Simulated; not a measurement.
# BFO: interaction energy of a dimer with the counterpoise correction, by script

How strongly do two molecules of BFO bind, and how much of that is basis error? Wanted for BFO: the interaction energy of a dimer with the counterpoise correction.

All numbers are computed with an electronic-structure code, driven from Python. Level of theory: Hartree-Fock/cc-pVDZ.

### Step 1. The system

Bond lengths: O1–B2 1.188 Å, B2–F3 1.282 Å. Angles: O1–B2–F3 179.9°.

No structure file is read: the coordinates are typed or built in the script.

### Step 2. Script

File dimer_bfo.py:

```python
"""Binding of a BFO dimer at a trial geometry."""

import dft as az

BASIS = "cc-pVDZ"
FUNCTIONAL = "hf"

FIRST = [
    ("O", (0.9733, -0.5591, 0.4752)),
    ("B", (0.0248, -0.015, 0.012)),
    ("F", (-0.9981, 0.5741, -0.4872)),
]
SECOND = [
    ("O", (-4.6859, 1.7006, 0.6484)),
    ("B", (-3.6689, 1.6596, 1.2601)),
    ("F", (-2.5708, 1.6133, 1.9195)),
]

def energy(atoms, ghosts=()):
    molecule = az.Crystal.molecule()
    for symbol, xyz in atoms:
        molecule = molecule.atom(symbol, xyz)
    calc = (
        molecule.calculation()
        .basis(gaussian=BASIS)
        .functional(FUNCTIONAL)
    )
    deck = calc.input()
    if ghosts:
        deck = deck.set(az.key.basis.gaussian.ghost_atoms, [{"symbol": s, "position_ang": list(xyz)} for s, xyz in ghosts])
    return az.Session.from_dict(deck).plan().execute().report["free_energy_ev"]

# monomers in their own basis and in the basis of the dimer
both = energy(FIRST + SECOND)
alone = energy(FIRST) + energy(SECOND)
ghosted = energy(FIRST, SECOND) + energy(SECOND, FIRST)
print(f"dimer {both:.6f} eV")
print(f"interaction, uncorrected   {(both - alone):8.3f} eV")
print(f"interaction, counterpoise  {(both - ghosted):8.3f} eV")
print(f"basis-set superposition    {(alone - ghosted):8.3f} eV")
```

### Step 3. The run

Command:

```
$ python dimer_bfo.py
```

Log:

```text
dimer -10834.695462 eV
interaction, uncorrected     -0.023 eV
interaction, counterpoise     0.015 eV
basis-set superposition       0.038 eV
```

Run time: 2.6 s. Hardware: 1 thread of Arm Neoverse V1, shared host; peak memory 0.19 GiB.

### Step 4. The runs side by side

From the records of these 5 runs:

```tsv
run	system	ghost atoms	energy (eV)	SCF cycles	CPU time (s)
1	B2F2O2	not set	-10834.6955	14	0.91
2	BFO	not set	-5417.3361	13	0.13
3	BFO	not set	-5417.3361	13	0.13
4	BFO	a list of 3	-5417.3575	11	0.51
5	BFO	a list of 3	-5417.3530	11	0.49
```

Totals carry meaning only in balanced differences at one level of theory.

### Step 5. Results

```
                        quantity      value
 interaction energy, uncorrected  -0.023 eV
interaction energy, counterpoise   0.015 eV
                   runs compared          5
```

**Reading.** The counterpoise correction turns the binding into repulsion: what looked like attraction was the basis set's error. Uncorrected it is -0.023 eV, with the counterpoise correction 0.015 eV; the difference, 0.038 eV, is the superposition error. The sign changes with the correction, so this basis doesn't settle it. The dimer is a generated trial pose of unrelaxed monomers, not a minimum, so the figure is no binding energy, and the basis set is small. This level lacks the dispersion part of the attraction (electrostatics and induction are there), which can decide the sign where the interaction is weak.
